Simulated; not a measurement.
# BH3O2 (SMILES OBO) at RPA@PBE0/def2-TZVP

Aim: the electronic atomisation energy of BH3O2 at RPA@PBE0/def2-TZVP, from 4 runs. 

The calculation is run with an electronic-structure code.

**1. The structure to begin with**

The species is BH3O2 (6 atoms), meant as a singlet with charge 0. As SMILES, `OBO`. The shape is that of a PBE0-D4/def2-TZVP optimisation. This is one conformer, not always the lowest.

Bond lengths: O1–B2 1.356 Å, B2–O3 1.356 Å, O1–H4 0.958 Å, B2–H5 1.204 Å, O3–H6 0.958 Å. Angles: O1–B2–O3 116.8°, O1–B2–H5 121.6°, O3–B2–H5 121.6°, B2–O1–H4 112.7°, B2–O3–H6 112.7°.

**2. A single-point energy at RPA@PBE0/def2-TZVP**

in.yaml

```yaml
crystal:
  periodic: [false, false, false]
  atoms:
    - {symbol: O, position_ang: [-1.176200, -0.524500, -0.251800]}
    - {symbol: B, position_ang: [0.049500, 0.028100, -0.072900]}
    - {symbol: O, position_ang: [0.580600, -0.053800, 1.172500]}
    - {symbol: H, position_ang: [-1.494700, -0.433500, -1.150600]}
    - {symbol: H, position_ang: [0.637800, 0.565600, -0.976100]}
    - {symbol: H, position_ang: [1.445200, 0.354100, 1.232800]}
basis:
  gaussian:
    orbitals: def2-TZVP
magnetization:
  spin_polarized: false
hamiltonian:
  xc: pbe0
correlation:
  method: rpa
  frozen_orbitals: {B: 1, H: 0, O: 1}
accuracy: high
```

Command:

```
dft run in.yaml --threads 1 --pin off --max-ram 3480MiB --events-out events.jsonl --progress --plain --runs-dir runs
```

Standard output:

```text
Warning: RAYON_NUM_THREADS=1 ignored (pool sized by the plan → 1); use --threads N
Functional definition: PBE0
  name "PBE0"
  parameter a = 0.25
  parameter kappa = 0.804
  parameter beta = 0.06672455060314922
  exchange = (1 - a)*pbe_x(kappa = kappa, mu = beta*pi^2/3) + a*exact_x
  correlation = pbe_c(beta = beta)
1972 factors; integrals over basis functions are off by at most 3.6e-9 eV
mean field evaluation 1: about -4811.9881 eV, gradient 6.5e1 eV
mean field evaluation 2: about -4811.9878 eV, gradient 6.5e1 eV
mean field evaluation 4: about -4818.5416 eV, gradient 5.6e0 eV
mean field evaluation 8: about -4818.6073 eV, gradient 2.4e-1 eV
mean field evaluation 16: about -4818.6074 eV, gradient 4.2e-6 eV
mean field -4818.60737102 eV, -177.0805547156 hartree, gradient 3.2e-8 eV, S^2 0.000000; 0 other end points of the search recorded, 0 dependent functions left out
3 core orbitals not correlated: weight in the atoms' cores, before any rotation towards them, 1.000 or more for the frozen orbitals, at most 0.000 for the correlated occupied ones
reference -4798.01119003 eV, -176.3236590249 hartree; 9, 9 occupied and 99, 99 virtual orbitals, 1972 factors
Total energy: -4820.38604776 eV, -177.1459198803 hartree
```

Wall time 4.5 s (1 thread of AMD EPYC 9R45 (Zen 5), shared host); peak memory 0.41 GiB.

**3. The B atom, same level**

molecule.yaml

```yaml
crystal:
  periodic: [false, false, false]
  atoms:
    - {symbol: B, position_ang: [0.000000, 0.000000, 0.000000]}
basis:
  gaussian:
    orbitals: def2-TZVP
correlation:
  method: rpa
  frozen_orbitals: {B: 1}
accuracy: high
hamiltonian:
  xc: pbe0
magnetization:
  spin_polarized: true
  initial_magnetization: 1
```

Run the same way, it converges to -24.63474 Eh (log not shown).

**4. The H atom at the same level**

molecule.yaml

```yaml
crystal:
  periodic: [false, false, false]
  atoms:
    - {symbol: H, position_ang: [0.000000, 0.000000, 0.000000]}
basis:
  gaussian:
    orbitals: def2-TZVP
correlation:
  method: rpa
  frozen_orbitals: {H: 0}
hamiltonian:
  xc: {name: PBE0}
accuracy: high
magnetization:
  spin_polarized: true
  initial_magnetization: 1
```

Run the same way, it converges to -0.51228 Eh (log not shown).

**5. The O atom at the same level**

run.yaml

```yaml
crystal:
  periodic: [false, false, false]
  atoms:
    - symbol: O
      position_ang: [0.000000, 0.000000, 0.000000]
basis:
  gaussian:
    orbitals: def2-TZVP
magnetization:
  spin_polarized: true
  initial_magnetization: 2
hamiltonian:
  xc: pbe0
correlation:
  method: rpa
  frozen_orbitals: {O: 1}
accuracy: high
```

Run the same way, it converges to -75.05158 Eh (log not shown).

**6. Results**

Level: RPA@PBE0/def2-TZVP, 3 core orbitals frozen.

| quantity | value |
| --- | --- |
| molecule: total energy | -177.14592 Eh |
| molecule: RPA correlation energy (valence) | -822.3 mEh |
| B atom: total energy | -24.63474 Eh |
| B atom: RPA correlation energy (valence) | -104.2 mEh |
| B atom: ⟨S²⟩ of the reference determinant | 0.754 |
| H atom: total energy | -0.51228 Eh |
| H atom: RPA correlation energy | -12.7 mEh |
| H atom: ⟨S²⟩ of the reference determinant | 0.750 |
| O atom: total energy | -75.05158 Eh |
| O atom: RPA correlation energy (valence) | -239.0 mEh |
| O atom: ⟨S²⟩ of the reference determinant | 2.003 |
| electronic atomisation energy | 23.706 eV |

**Reading.** Taking the molecule apart into free atoms costs 23.71 eV (2287 kJ/mol), before zero-point energy and without spin-orbit coupling.
